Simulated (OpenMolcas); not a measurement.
# SnH2ClO2 (SMILES [OH][Sn]([OH])[Cl]): a chain of runs

Aim: a series of 8 runs (UHF/def2-SVP, CASSCF(3,3)/def2-SVP, CASPT2(3,3)/def2-SVP, CASPT2[IPEA 0](3,3)/def2-SVP, SC-NEVPT2(3,3)/def2-SVP, PC-NEVPT2(3,3)/def2-SVP, MC-PDFT[tPBE](3,3)/def2-SVP, MC-PDFT[ftPBE](3,3)/def2-SVP) of SnH2ClO2. 

The results are computed with OpenMolcas 26.06.

## (1) The molecule

SnH2ClO2 has 6 atoms, charge 0, and is taken as a doublet. As SMILES, `[OH][Sn]([OH])[Cl]`. One bond was lengthened or shortened from a relaxed shape.

Bond lengths: O1–Sn2 1.969 Å, Sn2–O3 2.255 Å, Sn2–Cl4 2.349 Å, O1–H5 0.962 Å, O3–H6 0.964 Å. Angles: O1–Sn2–O3 101.9°, O1–Sn2–Cl4 109.1°, O3–Sn2–Cl4 108.0°, Sn2–O1–H5 114.3°, Sn2–O3–H6 110.7°.

## (2) A single-point energy at UHF/def2-SVP (core potential) (run 1)

File step1.input:

```
&GATEWAY
 BasLib
 $CurrDir
 Coord
 6
 angstrom
 O       -0.580124       1.479967      -0.408447
 Sn       0.239076      -0.238733      -0.909847
 O        1.256500      -0.847900       1.007700
 Cl      -1.460924      -1.797633      -1.356747
 H       -1.315424       1.745867      -0.968647
 H        1.372100      -0.087800       1.589200
 Basis
 def2-SVP
 Group
 NoSym

&SEWARD

&SCF
 UHF
 Spin
 2
 Scramble
 0.25
 PrOrbitals
 1 2
```

The basis set def2-SVP is read from a file made from the Basis Set Exchange's data (not shown).

On the command line:

```
$ export MOLCAS_MEM=1860
$ pymolcas step1.input > step1.log
```

The log of the run:

```text
--- Start Module: gateway ---
[...]
--- Stop Module: gateway /rc=_RC_ALL_IS_WELL_ ---
--- Start Module: seward ---
[...]
      Basis functions           82
--- Stop Module: seward /rc=_RC_ALL_IS_WELL_ ---
[...]
--- Start Module: scf ---
[...]
       Convergence after  23 Iterations
[...]
::    Total SCF energy                               -823.4948886705
[...]
      Total spin, S                                     0.5347947995
[...]
      Total electronic charge=   57.000000
      Total            charge=   -0.000000
[...]
      Dipole Moment (debye):
      Origin of the operator (angstrom)=   -0.0611   -0.4220   -0.7747
                   X=  5.6607E-01               Y=  2.2220E+00               Z= -2.3460E+00           Total=  3.2805E+00
      Quadrupole Moment (debye*angstrom):
[...]
--- Stop Module: scf /rc=_RC_ALL_IS_WELL_ ---
[...]
```

Run time: 12 s. Hardware: 1 thread of Intel Xeon Platinum 8259CL at 2.50GHz (Skylake/Cascade Lake), shared host; peak memory 0.46 GiB.

## (3) The energy at CASSCF(3,3)/def2-SVP (core potential) (run 2)

File step2.input:

```
&gateway
  baslib=$CurrDir
  coord
  6
  angstrom
  O       -0.580124       1.479967      -0.408447
  Sn       0.239076      -0.238733      -0.909847
  O        1.256500      -0.847900       1.007700
  Cl      -1.460924      -1.797633      -1.356747
  H       -1.315424       1.745867      -0.968647
  H        1.372100      -0.087800       1.589200
  basis=def2-SVP
  group=NoSym

&seward

&rasscf
  fileorb=$CurrDir/step1.UnaOrb
  spin=2
  nactel=3 0 0
  inactive=27
  ras2=3
  orblisting=Nothing
```

The basis set def2-SVP is read from a file made from the Basis Set Exchange's data (not shown).

On the command line:

```
$ export MOLCAS_MEM=1860
$ pymolcas step2.input > step2.log
```

The log of the run:

```text
--- Start Module: gateway ---
[...]
--- Stop Module: gateway /rc=_RC_ALL_IS_WELL_ ---
--- Start Module: seward ---
[...]
      Basis functions           82
--- Stop Module: seward /rc=_RC_ALL_IS_WELL_ ---
[...]
--- Start Module: rasscf ---
[...]
      Number of active orbitals                  3
[...]
      Spin quantum number                      0.5
[...]
      Active orbitals                            3
[...]
      Number of CSFs                             8
[...]
      Number of root(s) required                 1
[...]
      Convergence after 17 iterations
[...]
      printout of CI-coefficients larger than  0.05 for root  1
      energy=    -823.517019
      conf/sym  111     Coeff  Weight
             1  2u0  -0.98357 0.96740
             4  udu   0.07740 0.00599
             5  02u   0.07972 0.00636
             8  0u2  -0.12469 0.01555
      Natural orbitals and occupation numbers for root  1
      sym 1:   1.945694   1.003977   0.050329
      ************************************************************************************************************************
      *                                                    Final results                                                     *
[...]
::    RASSCF root number  1 Total energy:   -823.51701913
[...]
      Total electronic charge=   57.000000
      Total            charge=   -0.000000
[...]
      Dipole Moment (debye):
      Origin of the operator (angstrom)=   -0.0611   -0.4220   -0.7747
                   X=  7.6123E-01               Y=  2.1729E+00               Z= -2.2117E+00           Total=  3.1926E+00
      Quadrupole Moment (debye*angstrom):
[...]
--- Stop Module: rasscf /rc=_RC_ALL_IS_WELL_ ---
[...]
```

Run time: 11 s. Hardware: 1 thread of Intel Xeon Platinum 8259CL at 2.50GHz (Skylake/Cascade Lake), shared host; peak memory 0.46 GiB.

Runs 3 to 7 aren't shown in full; the table further down has their settings and results.

## (4) The energy at MC-PDFT[ftPBE](3,3)/def2-SVP (core potential) (run 8)

File step8.input:

```
>>> EXPORT MOLCAS_PRINT=2
&gateway
baslib
$CurrDir
coord
6
angstrom
O       -0.580124       1.479967      -0.408447
Sn       0.239076      -0.238733      -0.909847
O        1.256500      -0.847900       1.007700
Cl      -1.460924      -1.797633      -1.356747
H       -1.315424       1.745867      -0.968647
H        1.372100      -0.087800       1.589200
basis
def2-SVP
group
NoSym
&seward
&rasscf
fileorb
$CurrDir/step2.RasOrb
spin
2
nactel
3 0 0
inactive
27
ras2
3
orblisting
Nothing
&mcpdft
ksdft
FT:PBE
```

The basis set def2-SVP is read from a file made from the Basis Set Exchange's data (not shown).

On the command line:

```
$ export MOLCAS_MEM=1860
$ pymolcas step8.input > step8.log
```

The log of the run:

```text
--- Start Module: gateway ---
[...]
--- Stop Module: gateway /rc=_RC_ALL_IS_WELL_ ---
[...]
      Basis functions           82
[...]
--- Start Module: rasscf ---
[...]
      Number of active orbitals                  3
[...]
      Spin quantum number                      0.5
[...]
      Active orbitals                            3
[...]
      Number of CSFs                             8
[...]
      Number of root(s) required                 1
[...]
      Convergence after  4 iterations
[...]
      printout of CI-coefficients larger than  0.05 for root  1
      energy=    -823.517019
      conf/sym  111     Coeff  Weight
             1  2u0  -0.98357 0.96740
             4  udu   0.07740 0.00599
             5  02u   0.07972 0.00636
             8  0u2  -0.12469 0.01555
      Natural orbitals and occupation numbers for root  1
      sym 1:   1.945695   1.003977   0.050328
      ************************************************************************************************************************
      *                                                    Final results                                                     *
[...]
::    RASSCF root number  1 Total energy:   -823.51701913
[...]
      Total electronic charge=   57.000000
      Total            charge=   -0.000000
[...]
      Dipole Moment (debye):
      Origin of the operator (angstrom)=   -0.0611   -0.4220   -0.7747
                   X=  7.6123E-01               Y=  2.1729E+00               Z= -2.2117E+00           Total=  3.1926E+00
      Quadrupole Moment (debye*angstrom):
[...]
--- Stop Module: rasscf /rc=_RC_ALL_IS_WELL_ ---
[...]
--- Start Module: mcpdft ---
[...]
 ###    WARNING: Deprecation warning: KSDF should be replaced                ###
 ###    with FUNC keyword                                                    ###
 ###############################################################################
[...]
::    MCPDFT root number  1 Total energy:   -825.70682591
--- Stop Module: mcpdft /rc=_RC_ALL_IS_WELL_ ---
[...]
```

Run time: 8.4 s. Hardware: 1 thread of Intel Xeon Platinum 8259CL at 2.50GHz (Skylake/Cascade Lake), shared host; peak memory 0.46 GiB.

## (5) Overview of the runs

```csv
run,level,scramble,active rule,energy (Eh),dipole moment (D) of the reference,wall time
1,UHF/def2-SVP (core potential),0.25,–,-823.494889,3.28,12 s
2,"CASSCF(3,3)/def2-SVP (core potential)",–,uhf natural orbitals,-823.517019,3.19,11 s
3,"CASPT2(3,3)/def2-SVP (core potential)",–,uhf natural orbitals,-824.098024,3.19,8.7 s
4,"CASPT2[IPEA 0](3,3)/def2-SVP (core potential)",–,uhf natural orbitals,-824.103642,3.19,9 s
5,"SC-NEVPT2(3,3)/def2-SVP (core potential)",–,uhf natural orbitals,-824.098345,3.19,8.7 s
6,"PC-NEVPT2(3,3)/def2-SVP (core potential)",–,uhf natural orbitals,-824.099152,3.19,8.4 s
7,"MC-PDFT[tPBE](3,3)/def2-SVP (core potential)",–,uhf natural orbitals,-825.509858,3.19,8.7 s
8,"MC-PDFT[ftPBE](3,3)/def2-SVP (core potential)",–,uhf natural orbitals,-825.706826,3.19,8.4 s
```

## (6) Summary of results

```
                                                           quantity          value
                  run 8, MC-PDFT[ftPBE](3,3)/def2-SVP: total energy  -825.70683 Eh
run 8, MC-PDFT[ftPBE](3,3)/def2-SVP: dipole moment (CASSCF density)         3.19 D
```

In words: Below the UHF energy at the same shape and in the same basis (def2-SVP): CASSCF(3,3) -22.1 mEh; CASPT2(3,3) -603.1 mEh; CASPT2[IPEA 0](3,3) -608.8 mEh; SC-NEVPT2(3,3) -603.5 mEh; PC-NEVPT2(3,3) -604.3 mEh. Active-space methods hold only the correlation inside their space unless a perturbation or CI step follows. All runs together took 75 s, the longest 12 s.
